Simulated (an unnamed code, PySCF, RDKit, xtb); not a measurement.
# Isomers of [SbF6]−, a sample narrowed down, part 2 of 2

A sample of isomers of [SbF6]− (charge -1) is drawn. Aim: find which of them has the lowest free energy at 298.15 K, then its properties. The sample is small against all isomers, and the most stable one of this formula need not be in it.

xtb, the unnamed code and PySCF; isolated molecules.

## (9) The final energy

Each finalist gets a single point at PBE0-D4/def2-TZVPPD.

c142b, PBE0-D4/def2-TZVPPD:

input.yaml

```yaml
crystal:
  periodic: [false, false, false]
  atoms:
    - {symbol: F, position_ang: [-0.972873, 3.088435, -0.057561]}
    - {symbol: F, position_ang: [-1.437916, 0.407550, -0.235520]}
    - {symbol: F, position_ang: [0.852991, -0.082567, 1.159755]}
    - {symbol: F, position_ang: [1.317855, 2.598499, 1.338105]}
    - {symbol: F, position_ang: [0.932964, 1.440549, -1.100416]}
    - {symbol: F, position_ang: [-1.052683, 1.565443, 2.202982]}
    - {symbol: Sb, position_ang: [-0.059951, 1.502976, 0.551223]}
basis:
  gaussian:
    orbitals: def2-TZVPPD.json
total_charge: -1
magnetization:
  spin_polarized: false
hamiltonian:
  xc: pbe0
  dispersion: d4
```

The basis set def2-TZVPPD is read from a file made from the Basis Set Exchange's data (not shown).

Command:

```sh
$ dft run input.yaml --threads 2 --pin off --max-ram 6090MiB --events-out events.jsonl --progress --plain --runs-dir runs
```

Standard output:

```text
Warning: RAYON_NUM_THREADS=2 ignored (pool sized by the plan → 2); use --threads N
Functional definition: PBE0
  name "PBE0"
  parameter a = 0.25
  parameter kappa = 0.804
  parameter beta = 0.06672455060314922
  exchange = (1 - a)*pbe_x(kappa = kappa, mu = beta*pi^2/3) + a*exact_x
  correlation = pbe_c(beta = beta)
1665 factors; their error is unknown
mean field evaluation 1: about -22834.2651 eV, gradient 5.0e1 eV
mean field evaluation 2: about -22829.5856 eV, gradient 7.9e1 eV
mean field evaluation 4: about -22838.1109 eV, gradient 9.4e-1 eV
mean field evaluation 8: about -22838.2961 eV, gradient 3.6e-1 eV
mean field -22838.29617974 eV, -839.2919042524 hartree, gradient 6.5e-5 eV, S^2 0.000000; 0 other end points of the search recorded, 0 dependent functions left out
reference -22838.29623278 eV, -839.2919062014 hartree; 39, 39 occupied and 257, 257 virtual orbitals, 1665 factors
Total energy: -22838.45142891 eV, -839.2976095542 hartree
```

It took 7.8 s on 2 threads of Oxide Virtual Turin-like (Zen 5), shared host; peak memory 0.78 GiB.

## (10) Free energies and the winner

Energies in kcal/mol from c142b; G adds the thermal terms to the PBE0-D4/def2-TZVPPD energy. The columns left of the relaxed level are at the tight-binding geometries.

```csv
label,SMILES,spin,GFN2-xTB,HF/STO-3G,r2SCAN-D4/def2-SVPD,PBE0-D4/def2-SVPD,PBE0-D4/def2-TZVPPD,G,share at equilibrium
c142b,[F][Sb-]([F])([F])([F])([F])[F],singlet,0.0,0.0,0.0,0.0,0.0,0.0,100.0 %
```

Lowest found: c142b, `[F][Sb-]([F])([F])([F])([F])[F]`, a singlet. Bond lengths: F1–Sb7 1.928 Å, F2–Sb7 1.928 Å, F3–Sb7 1.928 Å, F4–Sb7 1.928 Å, F5–Sb7 1.928 Å, F6–Sb7 1.928 Å. Some angles: F1–Sb7–F2 90.0°, F1–Sb7–F3 180.0°, F1–Sb7–F4 90.0°, F1–Sb7–F5 90.0°, F1–Sb7–F6 90.0°, F2–Sb7–F3 90.0°, F2–Sb7–F4 180.0°, F2–Sb7–F5 90.0°, F2–Sb7–F6 90.0°, F3–Sb7–F4 90.0°.

```xyz
7

F    -0.9729    3.0884   -0.0576
F    -1.4379    0.4076   -0.2355
F     0.8530   -0.0826    1.1598
F     1.3179    2.5985    1.3381
F     0.9330    1.4405   -1.1004
F    -1.0527    1.5654    2.2030
Sb   -0.0600    1.5030    0.5512
```

## (11) Density, orbitals and dipole (PBE0/def2-SVPD)

input.yaml

```yaml
crystal:
  periodic: [false, false, false]
  atoms:
    - symbol: F
      position_ang: [-0.972873, 3.088435, -0.057561]
    - symbol: F
      position_ang: [-1.437916, 0.407550, -0.235520]
    - symbol: F
      position_ang: [0.852991, -0.082567, 1.159755]
    - symbol: F
      position_ang: [1.317855, 2.598499, 1.338105]
    - symbol: F
      position_ang: [0.932964, 1.440549, -1.100416]
    - symbol: F
      position_ang: [-1.052683, 1.565443, 2.202982]
    - symbol: Sb
      position_ang: [-0.059951, 1.502976, 0.551223]
basis:
  gaussian: {orbitals: def2-SVPD}
total_charge: -1
hamiltonian: {xc: {name: PBE0}}
output: {forces: true, orbitals: {seedname: orbitals}}
```

Command:

```sh
$ dft run input.yaml --threads 2 --pin off --max-ram 6090MiB --events-out events.jsonl --progress --plain --runs-dir runs
```

Standard output (excerpt; [...] marks lines left out):

```text
Warning: RAYON_NUM_THREADS=2 ignored (pool sized by the plan → 2); use --threads N
Functional definition: PBE0
  name "PBE0"
[...]
1526 factors; their error is unknown
[...]
mean field -22818.31344548 eV, -838.5575523130 hartree, gradient 5.1e-5 eV, S^2 0.000000; 0 other end points of the search recorded, 0 dependent functions left out
[...]
reference -22818.31348423 eV, -838.5575537371 hartree; 39, 39 occupied and 131, 131 virtual orbitals, 1526 factors
Total energy: -22818.31348423 eV, -838.5575537371 hartree
Atom 0 at    -0.972873     3.088435    -0.057561 Å, force    -0.004026     0.006907    -0.002531 eV/Å
Atom 1 at    -1.437916     0.407550    -0.235520 Å, force    -0.005920    -0.004822    -0.003575 eV/Å
Atom 2 at     0.852991    -0.082567     1.159755 Å, force     0.003932    -0.006801     0.002961 eV/Å
Atom 3 at     1.317855     2.598499     1.338105 Å, force     0.006250     0.004698     0.003409 eV/Å
Atom 4 at     0.932964     1.440549    -1.100416 Å, force     0.004200    -0.000277    -0.007498 eV/Å
Atom 5 at    -1.052683     1.565443     2.202982 Å, force    -0.004431     0.000152     0.007079 eV/Å
Atom 6 at    -0.059951     1.502976     0.551223 Å, force    -0.000005     0.000144     0.000155 eV/Å
Dipole moment:    -0.000016    -0.000023    -0.000007 e Å
```

Wall time 4.5 s (2 threads of Oxide Virtual Turin-like (Zen 5), shared host); peak memory 0.53 GiB.

## (12) Electronic excitations (TD-CAM-B3LYP/def2-SVPD)

An in-house driver calls PySCF's response routines at TD-CAM-B3LYP/def2-SVPD; it has no typed input.

Standard output:

```text
coarse grid: 39832 points
cycle   1  E = -838.0696612660  dE = -2.561e+01  |g| = 2.339e+00  |ddm| = 1.291e+01
cycle   2  E = -838.6681326363  dE = -5.985e-01  |g| = 1.481e+00  |ddm| = 8.773e+00
cycle   3  E = -838.9807820847  dE = -3.126e-01  |g| = 2.079e-01  |ddm| = 2.298e+00
cycle   4  E = -838.9853349973  dE = -4.553e-03  |g| = 1.174e-01  |ddm| = 2.123e-01
cycle   5  E = -838.9874446794  dE = -2.110e-03  |g| = 4.053e-03  |ddm| = 7.902e-02
cycle   6  E = -838.9874490780  dE = -4.399e-06  |g| = 7.463e-04  |ddm| = 7.041e-03
final grid: 83672 points
cycle   7  E = -838.9880729978  dE = -7.338e-07  |g| = 3.962e-04  |ddm| = 3.045e-03
cycle   8  E = -838.9880730048  dE = -6.944e-09  |g| = 3.846e-04  |ddm| = 7.613e-04
cycle   9  E = -838.9880730280  dE = -2.322e-08  |g| = 6.665e-05  |ddm| = 3.684e-04
cycle  10  E = -838.9880730288  dE = -7.781e-10  |g| = 1.188e-05  |ddm| = 5.672e-05
converged SCF energy = -838.9880730288

Static polarisability (au): isotropic 45.342, principal 45.340 45.341 45.344

Singlet excitations
state   eV       nm        f      main configurations
  1   7.0475    175.9   0.00000   H->L 0.84, H-1->L 0.12
  2   7.0477    175.9   0.00000   H-1->L 0.81, H->L 0.10
  3   7.0478    175.9   0.00000   H-2->L 0.90
  4   7.5571    164.1   0.00000   H-3->L 0.94
  5   7.5573    164.1   0.00000   H-4->L 0.90
  6   7.5575    164.1   0.00000   H-5->L 0.91
  7   7.9068    156.8   0.12399   H-6->L 0.93
  8   7.9069    156.8   0.12401   H-7->L 0.90

Triplet excitations (Tamm-Dancoff, eV): 6.6726 6.6729 6.6730
```

The roots found:

```csv
excited state,energy (eV),strength
1,7.048,0.0000
2,7.048,0.0000
3,7.048,0.0000
4,7.557,0.0000
5,7.557,0.0000
6,7.558,0.0000
7,7.907,0.1240
8,7.907,0.1240
```

## (13) One electron fewer at the same geometry (PBE0/def2-SVPD)

input.yaml

```yaml
crystal:
  periodic: [false, false, false]
  atoms:
    - {symbol: F, position_ang: [-0.972873, 3.088435, -0.057561]}
    - {symbol: F, position_ang: [-1.437916, 0.407550, -0.235520]}
    - {symbol: F, position_ang: [0.852991, -0.082567, 1.159755]}
    - {symbol: F, position_ang: [1.317855, 2.598499, 1.338105]}
    - {symbol: F, position_ang: [0.932964, 1.440549, -1.100416]}
    - {symbol: F, position_ang: [-1.052683, 1.565443, 2.202982]}
    - {symbol: Sb, position_ang: [-0.059951, 1.502976, 0.551223]}
basis:
  gaussian:
    orbitals: def2-SVPD
hamiltonian:
  xc: pbe0
magnetization:
  spin_polarized: true
  initial_magnetization: 1
```

Command:

```sh
$ dft run input.yaml --threads 2 --pin off --max-ram 6090MiB --events-out events.jsonl --progress --plain --runs-dir runs
```

Standard output (excerpt; [...] marks lines left out):

```text
Warning: RAYON_NUM_THREADS=2 ignored (pool sized by the plan → 2); use --threads N
Functional definition: PBE0
  name "PBE0"
[...]
1526 factors; their error is unknown
[...]
mean field -22809.48902329 eV, -838.2332607791 hartree, gradient 2.9e-6 eV, S^2 0.754971; 12 other end points of the search recorded, 0 dependent functions left out
reference -22809.48906159 eV, -838.2332621866 hartree; 39, 38 occupied and 131, 132 virtual orbitals, 1526 factors
Total energy: -22809.48906159 eV, -838.2332621866 hartree
```

Run time: 86 s. Hardware: 2 threads of Oxide Virtual Turin-like (Zen 5), shared host; peak memory 1.1 GiB.

Difference from the parent: 8.82 eV.

## (14) The triplet at the same geometry (PBE0/def2-SVPD)

input.yaml

```yaml
crystal:
  periodic: [false, false, false]
  atoms:
    - symbol: F
      position_ang: [-0.972873, 3.088435, -0.057561]
    - symbol: F
      position_ang: [-1.437916, 0.407550, -0.235520]
    - symbol: F
      position_ang: [0.852991, -0.082567, 1.159755]
    - symbol: F
      position_ang: [1.317855, 2.598499, 1.338105]
    - symbol: F
      position_ang: [0.932964, 1.440549, -1.100416]
    - symbol: F
      position_ang: [-1.052683, 1.565443, 2.202982]
    - symbol: Sb
      position_ang: [-0.059951, 1.502976, 0.551223]
basis:
  gaussian:
    orbitals: def2-SVPD
total_charge: -1
magnetization:
  spin_polarized: true
  initial_magnetization: 2
hamiltonian:
  xc: pbe0
```

Command:

```sh
$ dft run input.yaml --threads 2 --pin off --max-ram 6090MiB --events-out events.jsonl --progress --plain --runs-dir runs
```

Standard output (excerpt; [...] marks lines left out):

```text
Warning: RAYON_NUM_THREADS=2 ignored (pool sized by the plan → 2); use --threads N
Functional definition: PBE0
  name "PBE0"
[...]
1526 factors; their error is unknown
[...]
mean field -22811.72763303 eV, -838.3155281694 hartree, gradient 1.8e-6 eV, S^2 2.006997; 12 other end points of the search recorded, 0 dependent functions left out
reference -22811.72766829 eV, -838.3155294653 hartree; 40, 38 occupied and 130, 132 virtual orbitals, 1526 factors
Total energy: -22811.72766829 eV, -838.3155294653 hartree
```

It took 70 s on 2 threads of Oxide Virtual Turin-like (Zen 5), shared host; peak memory 1.1 GiB.

It lies 6.59 eV above the singlet.

## (15) Summary of results

This closing draws on all 2 parts.

```
                                                              quantity                                                                                                               value
                                                lowest structure found                                                                            [F][Sb-]([F])([F])([F])([F])[F], singlet
                                                                funnel  3 starts, 1 minima at GFN2-xTB from these starts (2 with those found later), 2 screening runs, 2 relaxed, 1 ranked
                                          HOMO energy (PBE0/def2-SVPD)                                                                                                            -6.68 eV
                                          LUMO energy (PBE0/def2-SVPD)                                                                                                             1.82 eV
HOMO–LUMO gap (to an unbound level, set by the basis) (PBE0/def2-SVPD)                                                                                                             8.50 eV
                            lowest excitation (TD-CAM-B3LYP/def2-SVPD)                                                                                                 7.05 eV (f = 0.000)
                   lowest triplet excitation, same level, Tamm-Dancoff                                                                                                             6.67 eV
                                            vertical detachment energy                                                                                                             8.82 eV
                                         vertical triplet less singlet                                                                                                            +6.59 eV
```

**Reading.** The search ends on `[F][Sb-]([F])([F])([F])([F])[F]`. All structures in one piece share one bonding pattern, so no isomers were compared. Spin-orbit coupling, which matters for elements this heavy, is left out. In an anion, excitations above the detachment energy lie in the continuum and hang on the basis, so they needn't be bound states. Lowest found is not proven lowest: the search is finite, and each finalist counts with one conformer. Only 1 drawn pattern was tried, so whole families of isomers are missing, and the result ranks this sample alone.
